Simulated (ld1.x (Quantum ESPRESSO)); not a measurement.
# A PAW potential for francium, from input to tests

Do these settings give a usable potential? It is generated, then checked for transferability, scattering, ghosts and hardness.

Method: ld1.x (Quantum ESPRESSO) 7.5, PBE, scalar-relativistic.

### Step 1. The atom and the settings

The settings as typed:

| Property | Result |
| --- | --- |
| element | francium (Fr, Z = 87) |
| type | PAW |
| frozen core | [Xe] 4f14 5d10 |
| valence charge | 9 |
| reference configuration | 6s2 6p6 7s1 7p0 |
| partial waves | 6s (bound): rcut 2.75, rcutus 2.95 bohr; 7s (bound): rcut 2.75, rcutus 2.95 bohr; 6p (bound): rcut 3.30, rcutus 3.50 bohr; 7p (bound, empty): rcut 3.30, rcutus 3.50 bohr; 6d channel at 0.05 Ry: rcut 2.80, rcutus 3.35 bohr; 6d channel at 1.65 Ry: rcut 2.80, rcutus 3.35 bohr |
| local potential | all-electron potential smoothed inside 2.45 bohr (lloc = -1) |
| core correction | a·sin(br)/r model core inside 3.00 bohr |
| augmentation charge | PSQ, inside the norm-conserving radii |

An earlier all-electron run gives the scale for the radii.

All-electron outer shells of the reference configuration (PBE, scalar-relativistic, ld1.x):

| shell | level (eV) | outermost node (bohr) | outermost maximum (bohr) |
| --- | --- | --- | --- |
| 5d | -57.62 | 0.47 | 0.90 |
| 6s | -28.45 | 0.88 | 1.58 |
| 6p | -12.21 | 1.01 | 1.93 |
| 7s | -2.17 | 2.12 | 4.58 |
| 7p | -0.61 | 2.81 | 7.00 |
| 6d | -0.22 | 1.29 | 4.81 |

### Step 2. Generating the potential

Fr.in reads:

```
 &input
   title='Fr', zed=87., rel=1, dft='PBE', iswitch=3,
   config='[Rn] 6d-2 7s1 7p0',
   nld=3, rlderiv=3.80, eminld=-4.0, emaxld=5.0, deld=0.02
 /
 &inputp
   pseudotype=3, lpaw=.true., tm=.true., lloc=-1, rcloc=2.45,
   nlcc=.true., rcore=3.00,
   which_augfun='PSQ', rmatch_augfun_nc=.true.,
   file_pseudopw='Fr.UPF', file_wfcaegen='ae.wfc', file_wfcncgen='nc.wfc', file_beta='beta', file_chi='chi', file_wfcusgen='us.wfc'
 /
6
6S  1  0   2.00   0.00  2.75  2.95  0.0
7S  2  0   1.00   0.00  2.75  2.95  0.0
6P  2  1   6.00   0.00  3.30  3.50  0.0
7P  3  1   0.00   0.00  3.30  3.50  0.0
6D  3  2  -2.00   0.05  2.80  3.35  0.0
6D  3  2  -2.00   1.65  2.80  3.35  0.0
 &test
   configts(1)='6s2 6p6 7s1 7p0'
 /
```

The run is started by

```console
ld1.x < Fr.in > Fr.out
```

The output, Fr.out (without the banner and most projector matrices):

```text
     Program LD1 v.7.5
     --------------------------- All-electron run ----------------------------

     Fr
     scalar relativistic calculation

     atomic number is 87.00
     dft =PBE   lsd =0 sic =0 latt =0  beta=0.20 tr2=1.0E-14
     Exchange-correlation= PBE
                           (   1   4   3   4   0   0   0)
     mesh =1287 r(mesh) = 100.39294 a.u. xmin = -7.00 dx = 0.01250
     1 Ry =  13.60569312 eV, c = 137.03599908

     n l     nl                  e(Ry)          e(Ha)          e(eV)
     1 0     1S 1( 2.00)     -7454.2557     -3727.1278   -101420.3152
     2 0     2S 1( 2.00)     -1363.6448      -681.8224    -18553.3321
     2 1     2P 1( 6.00)     -1152.1225      -576.0612    -15675.4247
     3 0     3S 1( 2.00)      -336.3703      -168.1851     -4576.5508
     3 1     3P 1( 6.00)      -276.7859      -138.3930     -3765.8646
     4 0     4S 1( 2.00)       -81.3830       -40.6915     -1107.2723
     4 1     4P 1( 6.00)       -61.8903       -30.9452      -842.0611
     3 2     3D 1(10.00)      -220.7715      -110.3858     -3003.7498
     5 0     5S 1( 2.00)       -16.3009        -8.1504      -221.7846
     5 1     5P 1( 6.00)       -10.5502        -5.2751      -143.5433
     4 2     4D 1(10.00)       -40.8189       -20.4095      -555.3701
     6 0     6S 1( 2.00)        -2.0914        -1.0457       -28.4553
     5 2     5D 1(10.00)        -4.2350        -2.1175       -57.6198
     4 3     4F 1(14.00)       -17.9464        -8.9732      -244.1736
     6 1     6P 1( 6.00)        -0.8972        -0.4486       -12.2075
     7 0     7S 1( 1.00)        -0.1594        -0.0797        -2.1693
     7 1     7P 1( 0.00)        -0.0445        -0.0223        -0.6055

     final scf error:  1.7E-15 reached in  26 iterations

     Etot =  -48517.208602 Ry,  -24258.604301 Ha, -660110.251428 eV

     Ekin =   55907.774861 Ry,   27953.887430 Ha,  760664.027947 eV
     Encl = -121919.753412 Ry,  -60959.876706 Ha,-1658802.750553 eV
     Eh   =   18350.519882 Ry,    9175.259941 Ha,  249671.542162 eV
     Exc  =    -855.749933 Ry,    -427.874967 Ha,  -11643.070984 eV

     normalization and overlap integrals

     s(1S/1S) =  1.000000  <r> =   0.0148  <r2> =    0.0003  r(max) =   0.0090
     s(2S/2S) =  1.000000  <r> =   0.0622  <r2> =    0.0046  r(max) =   0.0528
     s(2P/2P) =  1.000000  <r> =   0.0572  <r2> =    0.0040  r(max) =   0.0443
     s(3S/3S) =  1.000000  <r> =   0.1604  <r2> =    0.0295  r(max) =   0.1491
     s(3P/3P) =  1.000000  <r> =   0.1635  <r2> =    0.0310  r(max) =   0.1491
     s(4S/4S) =  1.000000  <r> =   0.3501  <r2> =    0.1382  r(max) =   0.3317
     s(4P/4P) =  1.000000  <r> =   0.3751  <r2> =    0.1597  r(max) =   0.3531
     s(3D/3D) =  1.000000  <r> =   0.1484  <r2> =    0.0258  r(max) =   0.1220
     s(5S/5S) =  1.000000  <r> =   0.7497  <r2> =    0.6284  r(max) =   0.7023
     s(5P/5P) =  1.000000  <r> =   0.8475  <r2> =    0.8070  r(max) =   0.7859
     s(4D/4D) =  1.000000  <r> =   0.3914  <r2> =    0.1764  r(max) =   0.3576
     s(6S/6S) =  1.000000  <r> =   1.7622  <r2> =    3.4830  r(max) =   1.5826
     s(5D/5D) =  1.000000  <r> =   1.0341  <r2> =    1.2213  r(max) =   0.9018
     s(4F/4F) =  1.000000  <r> =   0.3972  <r2> =    0.1863  r(max) =   0.3156
     s(6P/6P) =  1.000000  <r> =   2.2592  <r2> =    5.7989  r(max) =   1.9330
     s(7S/7S) =  1.000000  <r> =   5.5138  <r2> =   34.7146  r(max) =   4.5795
     s(7P/7P) =  1.000000  <r> =   8.5605  <r2> =   84.0923  r(max) =   7.0048

     ------------------------ End of All-electron run ------------------------

     --------------------- Generating PAW atomic setup --------------------

      Generating local potential from pseudized AE potential:
      Matching radius rcloc =   2.4500

      Local pseudo, rcloc= 2.421 Estimated cut-off energy=     4.29 Ry

      Computing core charge for nlcc:

       r > 3.03 : true rho core
       r < 3.03 : rho core = a sin(br)/r    a=   0.02  b=   0.96

      Integrated core pseudo-charge :   0.06
      Wfc-us  6S rcutus= 2.957  Estimated cut-off energy=     6.40 Ry
      Wfc-us  7S rcutus= 2.957  Estimated cut-off energy=    12.93 Ry
      Wfc-us  6P rcutus= 3.522  Estimated cut-off energy=     6.86 Ry
      Wfc-us  7P rcutus= 3.522  Estimated cut-off energy=    12.58 Ry
      Wfc-us  6D rcutus= 3.350  Estimated cut-off energy=     9.84 Ry
      Wfc-us  6D rcutus= 3.350  Estimated cut-off energy=    16.88 Ry

     Required augmentation: PSQ   radius:    3.500000

     Q pseudized with Bessel functions
     Expected ecutrho=      64.3368 due to l1=  1   l2=  1

     Estimated PAW energy = -885.424004 Ryd

     The PAW screened D coefficients
     4.00460     2.24116     0.00000     0.00000     0.00000     0.00000
     2.24116     1.07976     0.00000     0.00000     0.00000     0.00000
     0.00000     0.00000     0.44988     0.39429     0.00000     0.00000
     0.00000     0.00000     0.39429     0.16344     0.00000     0.00000
     0.00000     0.00000     0.00000     0.00000     0.09139     0.17145
     0.00000     0.00000     0.00000     0.00000     0.17145     0.28994

     The PAW descreened D coefficients (US)
     1.58784     0.16201     0.00000     0.00000     0.00000     0.00000
     0.16201    -0.10068     0.00000     0.00000     0.00000     0.00000
     0.00000     0.00000     1.41036    -0.31951     0.00000     0.00000
     0.00000     0.00000    -0.31951    -0.23345     0.00000     0.00000
     0.00000     0.00000     0.00000     0.00000     0.10811     0.14664
     0.00000     0.00000     0.00000     0.00000     0.14664     0.00644

     ------------------- End of pseudopotential generation -------------------

     [... the all-electron block is printed once more ...]


     Computing logarithmic derivative in   3.82042
     Computing logarithmic derivative in   3.82042
     Computing the partial wave expansion
     R is outside the sphere for l=    0 j= 0.00
     R is outside the sphere for l=    0 j= 0.00
     R is outside the sphere for l=    1 j= 0.00
     R is outside the sphere for l=    1 j= 0.00
     R is outside the sphere for l=    2 j= 0.00
     R is outside the sphere for l=    2 j= 0.00

     ---------------------- Testing the pseudopotential ----------------------

     Fr
     scalar relativistic calculation

     atomic number is 87.00   valence charge is  9.00
     dft = SLA  PW   PBX  PBC   lsd =0 sic =0 latt =0  beta=0.20 tr2=1.0E-14
     mesh =1287 r(mesh) = 100.39294 xmin = -7.00 dx = 0.01250

     n l     nl             e AE (Ry)        e PS (Ry)    De AE-PS (Ry)
     1 0     6S   1( 2.00)       -2.09143       -2.09141       -0.00001
     2 1     6P   1( 6.00)       -0.89723       -0.89722       -0.00001
     2 0     7S   1( 1.00)       -0.15944       -0.15944       -0.00000
     3 1     7P   1( 0.00)       -0.04450       -0.04450       -0.00000

     eps = 3.5E-17  iter =  6

     Etot =  -48517.208602 Ry,  -24258.604301 Ha, -660110.251428 eV
     Etotps =  -885.424003 Ry,    -442.712001 Ha,  -12046.807268 eV

     Ekin =      85.660209 Ry,      42.830104 Ha,    1165.466515 eV
     Encl =    -145.852854 Ry,     -72.926427 Ha,   -1984.429173 eV
     Ehrt =      30.518609 Ry,      15.259304 Ha,     415.226824 eV
     Ecxc =    -855.749967 Ry,    -427.874983 Ha,  -11643.071434 eV
     (Ecc =      -0.010265 Ry,      -0.005133 Ha,      -0.139664 eV)

     ---------------------- End of pseudopotential test ----------------------
```

It took 1.8 s on 1 thread of Neoverse-V1, shared host. (Generation and the later configuration tests together.)

All-electron and pseudo partial waves u(r) = r·R(r), from the program's wave files:

```csv
r (bohr),6p AE,6p PS,6s AE,6s PS
0.175,-0.0315,0.0132,-0.0130,0.2126
0.350,0.1917,0.0519,0.1696,0.4143
0.525,-0.2400,0.1128,-0.4134,0.5952
0.700,-0.3859,0.1910,-0.4051,0.7469
0.875,-0.2154,0.2804,-0.0135,0.8631
1.050,0.0710,0.3741,0.4056,0.9404
1.225,0.3423,0.4649,0.7014,0.9779
1.400,0.5481,0.5465,0.8564,0.9776
1.575,0.6810,0.6132,0.9005,0.9439
1.750,0.7514,0.6613,0.8716,0.8831
1.925,0.7733,0.6885,0.8001,0.8025
2.100,0.7607,0.6946,0.7086,0.7102
2.275,0.7253,0.6811,0.6116,0.6137
2.450,0.6760,0.6508,0.5179,0.5196
2.625,0.6194,0.6077,0.4322,0.4330
2.800,0.5603,0.5564,0.3566,0.3567
2.975,0.5017,0.5013,0.2916,0.2916
3.150,0.4458,0.4461,0.2368,0.2368
3.325,0.3937,0.3938,0.1912,0.1912
3.500,0.3459,0.3460,0.1537,0.1537
3.675,0.3028,0.3028,0.1231,0.1231
3.850,0.2641,0.2641,0.0982,0.0982
4.025,0.2298,0.2298,0.0782,0.0782
4.200,0.1994,0.1994,0.0621,0.0621
4.375,0.1728,0.1728,0.0493,0.0493
4.550,0.1495,0.1495,0.0390,0.0390
```

### Step 3. Transferability test

Fr.test.in reads:

```
 &input
   title='Fr', zed=87., rel=1, dft='PBE', iswitch=2,
   config='[Rn] 6d-2 7s1 7p0'
 /
 &test
   file_pseudo='Fr.UPF', nconf=6,
   configts(1)='6s2 6p6 7s1 7p0',
   configts(2)='6s2 6p6 7s0 7p0',
   configts(3)='6s2 6p6 7s0.5 7p0',
   configts(4)='6s2 6p6 7s0 7p1',
   configts(5)='6s1 6p6 7s1 7p0',
   configts(6)='6s2 6p5 7s1 7p0'
 /
```

The run is started by

```console
ld1.x < Fr.test.in > Fr.test.out
```

Fr.test.out, the pseudopotential blocks:

```text
     ---------------------- Testing the pseudopotential ----------------------

     Fr
     scalar relativistic calculation

     atomic number is 87.00   valence charge is  9.00
     dft =SLA  PW   PBX  PBC   lsd =0 sic =0 latt =0  beta=0.20 tr2=1.0E-14
     mesh =1287 r(mesh) = 100.39294 xmin = -7.00 dx = 0.01250

     n l     nl             e AE (Ry)        e PS (Ry)    De AE-PS (Ry)
     1 0     6S   1( 2.00)       -2.09143       -2.09141       -0.00001
     2 1     6P   1( 6.00)       -0.89723       -0.89722       -0.00001
     2 0     7S   1( 1.00)       -0.15944       -0.15944       -0.00000
     3 1     7P   1( 0.00)       -0.04450       -0.04450       -0.00000

     eps = 3.5E-17  iter =  6

     Etot =  -48517.208602 Ry,  -24258.604301 Ha, -660110.251427 eV
     Etotps =  -885.424003 Ry,    -442.712001 Ha,  -12046.807268 eV

     Ekin =      85.660209 Ry,      42.830104 Ha,    1165.466515 eV
     Encl =    -145.852854 Ry,     -72.926427 Ha,   -1984.429173 eV
     Ehrt =      30.518609 Ry,      15.259304 Ha,     415.226824 eV
     Ecxc =    -855.749967 Ry,    -427.874983 Ha,  -11643.071434 eV
     (Ecc =      -0.010265 Ry,      -0.005133 Ha,      -0.139664 eV)

     ---------------------- End of pseudopotential test ----------------------

     ---------------------- Testing the pseudopotential ----------------------

     Fr
     [...]
     n l     nl             e AE (Ry)        e PS (Ry)    De AE-PS (Ry)
     1 0     6S   1( 2.00)       -2.47981       -2.47997        0.00016
     2 1     6P   1( 6.00)       -1.27992       -1.27993        0.00001
     2 0     7S   1( 0.00)       -0.43689       -0.43688       -0.00001
     3 1     7P   1( 0.00)       -0.24530       -0.24539        0.00009

     eps = 1.4E-15  iter = 12

     Etot =  -48516.911994 Ry,  -24258.455997 Ha, -660106.215868 eV
     Etotps =  -885.127385 Ry,    -442.563693 Ha,  -12042.771580 eV
     dEtot_ae =       0.296608 Ry
     dEtot_ps =       0.296618 Ry,   Delta E=      -0.000009 Ry

     [...]
     ---------------------- End of pseudopotential test ----------------------

     ---------------------- Testing the pseudopotential ----------------------

     Fr
     [...]
     n l     nl             e AE (Ry)        e PS (Ry)    De AE-PS (Ry)
     1 0     6S   1( 2.00)       -2.27376       -2.27379        0.00003
     2 1     6P   1( 6.00)       -1.07753       -1.07751       -0.00001
     2 0     7S   1( 0.50)       -0.29443       -0.29442       -0.00001
     3 1     7P   1( 0.00)       -0.14746       -0.14747        0.00001

     eps = 3.9E-15  iter =  9

     Etot =  -48517.095869 Ry,  -24258.547934 Ha, -660108.717608 eV
     Etotps =  -885.311266 Ry,    -442.655633 Ha,  -12045.273404 eV
     dEtot_ae =       0.112734 Ry
     dEtot_ps =       0.112737 Ry,   Delta E=      -0.000003 Ry

     [...]
     ---------------------- End of pseudopotential test ----------------------

     ---------------------- Testing the pseudopotential ----------------------

     Fr
     [...]
     n l     nl             e AE (Ry)        e PS (Ry)    De AE-PS (Ry)
     1 0     6S   1( 2.00)       -2.20047       -2.20060        0.00012
     2 1     6P   1( 6.00)       -1.00254       -1.00249       -0.00006
     2 0     7S   1( 0.00)       -0.21564       -0.21560       -0.00004
     3 1     7P   1( 1.00)       -0.09354       -0.09353       -0.00000

     eps = 7.6E-15  iter = 12

     Etot =  -48517.090508 Ry,  -24258.545254 Ha, -660108.644679 eV
     Etotps =  -885.305941 Ry,    -442.652970 Ha,  -12045.200951 eV
     dEtot_ae =       0.118094 Ry
     dEtot_ps =       0.118062 Ry,   Delta E=       0.000032 Ry

     [...]
     ---------------------- End of pseudopotential test ----------------------
```

2 tests gave no usable energy difference (6s1 6p6 7s1 7p0; 6s2 6p5 7s1 7p0); the test run stopped with "negative rho".

Excitation and ionisation energies from 6s2 6p6 7s1 7p0, with the error of the potential.

```tsv
valence configuration	charge	ΔE all-electron (eV)	error AE − PS (meV)
6s2 6p6 7s0 7p0	+1	4.036	-0.1
6s2 6p6 7s0.5 7p0	+0.5	1.534	0.0
6s2 6p6 7s0 7p1	0	1.607	+0.4
```

### Step 4. Does it scatter like the atom?

Taken from the files of the generation run. The phase is arctan(r·u′/u) with u = r·R, unwrapped, with energies in Ry. A pole is an energy at which the radial function vanishes at the test radius. The pseudo phase is shifted by a multiple of π to meet the all-electron one at the reference energy. Levels narrower than the energy grid can be missing from the poles. Left out: p, d, where the overlap operator is not positive , so their phases aren't trusted. The last column is the largest difference on the grid between −1 and +1 Ry.

```tsv
channel	radius (bohr)	reference (Ry)	poles AE	poles PS	window around the reference with phases within 0.05 rad (Ry)	largest difference near zero (rad)
s	3.82	-0.16	-2.06, 1.53	-2.06, 1.53, 4.65	below 3.4	0.000
```

Phases (rad) along the scan:

| E (Ry) | s AE | s PS |
| --- | --- | --- |
| -4.00 | 1.429 | 1.429 |
| -3.52 | 1.417 | 1.417 |
| -3.04 | 1.400 | 1.400 |
| -2.56 | 1.370 | 1.370 |
| -2.08 | -1.484 | -1.484 |
| -1.60 | -1.782 | -1.782 |
| -1.12 | -1.850 | -1.850 |
| -0.64 | -1.981 | -1.981 |
| -0.16 | -2.456 | -2.456 |
| 0.32 | -4.086 | -4.086 |
| 0.80 | -4.538 | -4.538 |
| 1.28 | -4.671 | -4.670 |
| 1.76 | -4.745 | -4.744 |
| 2.24 | -4.808 | -4.806 |
| 2.72 | -4.889 | -4.883 |
| 3.20 | -5.060 | -5.036 |
| 3.68 | -5.935 | -5.730 |
| 4.16 | -7.419 | -7.376 |
| 4.64 | -7.667 | -7.816 |

### Step 5. Plane-wave convergence, by spherical Bessel functions

This step uses the generator's waves and projectors in a separate script. Basis: spherical Bessel functions vanishing at 20 bohr, q² up to the cutoff; potential fixed at the reference.

No cutoffs are read. The overlap operator is not positive in p, d (lowest eigenvalue -3.403), so the test is not defined there. The ghost test is not conclusive.

### Step 6. Outcome

```
                                                quantity                                             value
                                                 cutoffs                                    not determined
                                            bound ghosts                                    not determined
                            largest test error (AE − PS)  +0.4 meV, for 6s2 6p6 7s0 7p1 (2 tests unsolved)
largest phase difference near zero energy, channels read                                         0.000 rad
         lowest eigenvalue of the overlap (Bessel basis)                                        -3.403 (d)
               density cutoff estimated by the generator                                             64 Ry
```

In words: The overlap operator is not positive definite in p, d, so a plane-wave run would break down once the basis is large enough. The worst unpolarised test, 6s2 6p6 7s0 7p1, is off by 0.4 meV on 1.6 eV; by total energies transferability rates as very good where solved. The test run broke off, so later configurations gave nothing; the verdict rests on few tests. No cutoffs are read. Ghosts could not be judged. Near zero energy the phases of the channels with partial waves that could be evaluated agree within 0.001 rad. All of this concerns the isolated atom, not yet a solid.
